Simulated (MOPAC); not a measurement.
**CH5InS (SMILES [CH3][InH][SH]): MNDO**

Aim: the vertical ionisation energy of CH5InS at MNDO, from 2 runs. 

Program for the calculation: MOPAC 23.2.5.

6 further runs of the same task are left out: 1 that didn't finish, 5 set aside as unsound or not needed.

**1. The molecule**

The species is CH5InS (8 atoms), meant as a singlet with charge 0. SMILES: `[CH3][InH][SH]`. The shape was relaxed beforehand at MNDO. This is one conformer, not always the lowest.

Bond lengths: C1–In2 2.159 Å, In2–S3 2.353 Å, C1–H4 1.105 Å, C1–H5 1.104 Å, C1–H6 1.104 Å, In2–H7 1.602 Å, S3–H8 1.297 Å. Angles: C1–In2–S3 117.4°, C1–In2–H7 125.5°, S3–In2–H7 117.1°, In2–C1–H4 109.7°, In2–C1–H5 111.5°, In2–C1–H6 110.2°, In2–S3–H8 102.3°, H4–C1–H5 108.4°, H4–C1–H6 108.5°, H5–C1–H6 108.5°.

**2. Vibrational wavenumbers at MNDO**

job.mop

```
force thermo(200,600,200) singlet mndo aux(precision=6) threads=1
frequencies of CH5InS
[CH3][InH][SH]
C     -0.666523 +1     1.062252 +1     0.270095 +1
In     0.667061 +1    -0.264401 +1    -0.788587 +1
S      1.011790 +1    -2.406267 +1     0.121748 +1
H     -1.629423 +1     1.129364 +1    -0.267649 +1
H     -0.863817 +1     0.704499 +1     1.295215 +1
H     -0.228924 +1     2.074264 +1     0.331182 +1
H      1.441182 +1     0.083285 +1    -2.147186 +1
H      0.266934 +1    -2.378664 +1     1.182583 +1
```

On the command line:

```
$ mopac job.mop
```

job.out (excerpt; [...] marks lines left out):

```text
MOPAC v23.2.5
MNDO CALCULATION RESULTS
[...]
           Empirical Formula: C H5 In S  =     8 atoms
      MOLECULAR POINT GROUP   :   C1
[...]
 DIPOLE           X         Y         Z       TOTAL
 POINT-CHG.    -0.085    -1.258    -0.000     1.261
 HYBRID        -1.728     0.165     0.009     1.736
 SUM           -1.814    -1.092     0.008     2.117
          GRADIENT NORM =   0.05365
[...]
          ZERO POINT ENERGY      33.860 KCAL/MOL
[...]
 FREQUENCY            45.46         C 1 -- H 4         +34.4% (999.0%)      0.4%
[...]
 FREQUENCY           126.90         C 1 -- In2         +29.2% (547.6%)      2.6%
[...]
 FREQUENCY          3034.15         S 3 -- H 8         +99.9% (100.0%)    100.0%
[...]
 FREQUENCY          3283.52         C 1 -- H 4         +66.4% ( 83.7%)     99.1%
[...]
 FREQUENCY          3289.52         C 1 -- H 5         +55.3% ( 76.4%)     98.3%
[...]
 FREQUENCY          3352.01         C 1 -- H 5         +38.8% ( 60.2%)     97.8%
[...]
   TEMP. (K)   PARTITION FUNCTION   H.O.F.    ENTHALPY  HEAT CAPACITY ENTROPY
                                   KCAL/MOL   CAL/MOLE    CAL/K/MOL  CAL/K/MOL
 298.00  VIB.     0.2678D+02                  2059.2654    13.2921    13.4437
         ROT.     0.1141D+06                   888.2803     2.9808    26.1212
         INT.     0.3055D+07                  2947.5457    16.2729    39.5649
         TRA.     0.2029D+28                  1480.4672     4.9680    41.1891
         TOT.                       18.291    4428.0128    21.2409    80.7540
 200.00  VIB.     0.8450D+01                   940.3504     9.3658     8.9427
         ROT.     0.6273D+05                   596.1613     2.9808    24.9325
[...]
           FORCE CONSTANT IN CARTESIAN COORDINATES (Millidynes/A)
    ATOM   CHEMICAL       X               Y               Z
   NUMBER   SYMBOL  FORCE CONSTANT  FORCE CONSTANT  FORCE CONSTANT
      1       C        5.196861        8.367333        8.196382
      2      In        3.932166        3.677027        0.700558
      3       S        3.961045        4.025328        0.073987
      4       H        1.185056        1.009848        5.145041
      5       H        1.312288        5.079896        1.017457
      6       H        1.226682        3.133134        3.016894
      7       H        0.793180        1.386247        0.099981
      8       H        3.186714        2.422224        0.037117
[...]
 * JOB ENDED NORMALLY *
[...]
```

Wall time 0.06 s (1 thread of Intel Xeon 6975P-C (Granite Rapids), shared host).

**3. The doublet cation: the energy at MNDO**

run.mop

```
MNDO DOUBLET CHARGE=1 DISP 1SCF AUX(PRECISION=9) THREADS=1


C     -0.666523 +1     1.062252 +1     0.270095 +1
In     0.667061 +1    -0.264401 +1    -0.788587 +1
S      1.011790 +1    -2.406267 +1     0.121748 +1
H     -1.629423 +1     1.129364 +1    -0.267649 +1
H     -0.863817 +1     0.704499 +1     1.295215 +1
H     -0.228924 +1     2.074264 +1     0.331182 +1
H      1.441182 +1     0.083285 +1    -2.147186 +1
H      0.266934 +1    -2.378664 +1     1.182583 +1
```

On the command line:

```
$ mopac run.mop
```

run.out (excerpt; [...] marks lines left out):

```text
MOPAC v23.2.5
MNDO CALCULATION RESULTS
[...]
           Empirical Formula: C H5 In S  =     8 atoms
      MOLECULAR POINT GROUP   :   C1
[...]
     SCF FIELD WAS ACHIEVED
[...]
                              SUM =        228.97269 KCAL/MOL = FINAL HEAT OF FORMATION
          TOTAL ENERGY            =       -472.77905 EV
          ELECTRONIC ENERGY       =      -1142.77557 EV
          CORE-CORE REPULSION     =        669.99652 EV
          COSMO AREA              =        120.77 SQUARE ANGSTROMS
          COSMO VOLUME            =        107.34 CUBIC ANGSTROMS
          IONIZATION POTENTIAL    =         15.333547 EV
          ALPHA SOMO LUMO (EV)    =        -15.334 -6.257
          BETA  SOMO LUMO (EV)    =        -15.360 -8.601
          NO. OF ALPHA ELECTRONS  =          9
          NO. OF BETA  ELECTRONS  =          8
          MOLECULAR WEIGHT        =        163.9305         POINT GROUP:  C1
[...]
              NET ATOMIC CHARGES AND DIPOLE CONTRIBUTIONS
  ATOM NO.   TYPE          CHARGE      No. of ELECS.   s-Pop       p-Pop
    1          C          -0.057368        4.0574     1.23837     2.81899
    2         In           0.457135        2.5429     1.34602     1.19684
    3          S           0.483699        5.5163     1.85824     3.65806
    4          H           0.037166        0.9628     0.96283
    5          H           0.010341        0.9897     0.98966
    6          H           0.044855        0.9551     0.95514
    7          H          -0.010269        1.0103     1.01027
    8          H           0.034441        0.9656     0.96556
 DIPOLE           X         Y         Z       TOTAL
 POINT-CHG.     0.659    -3.449     1.298     3.744
 HYBRID        -0.725     0.086     0.980     1.222
 SUM           -0.066    -3.363     2.278     4.063
[...]
                    (S**2)  =    0.756529
[...]
 * JOB ENDED NORMALLY *
[...]
```

It took 0.04 s on 1 thread of Intel Xeon 6975P-C (Granite Rapids), shared host.

**4. What came out**

At MNDO:

```
                                          quantity           value
                    run 2, MNDO: heat of formation   18.3 kcal/mol
           run 2, MNDO: lowest harmonic wavenumber         45 cm⁻¹
          run 2, MNDO: highest harmonic wavenumber       3352 cm⁻¹
                    run 2, MNDO: zero-point energy    141.7 kJ/mol
                      doublet cation: total energy    -17.37431 Eh
        doublet cation: HOMO energy (over α and β)       -15.33 eV
        doublet cation: LUMO energy (over α and β)        -8.60 eV
                 doublet cation: heat of formation  229.0 kcal/mol
                              doublet cation: ⟨S²⟩           0.757
vertical ionisation energy (to the doublet cation)        9.136 eV
```

What this shows: Removing an electron at fixed nuclei costs 9.14 eV (881 kJ/mol). All 18 modes (run 2, MNDO) are real, so the shape is a minimum at this level.
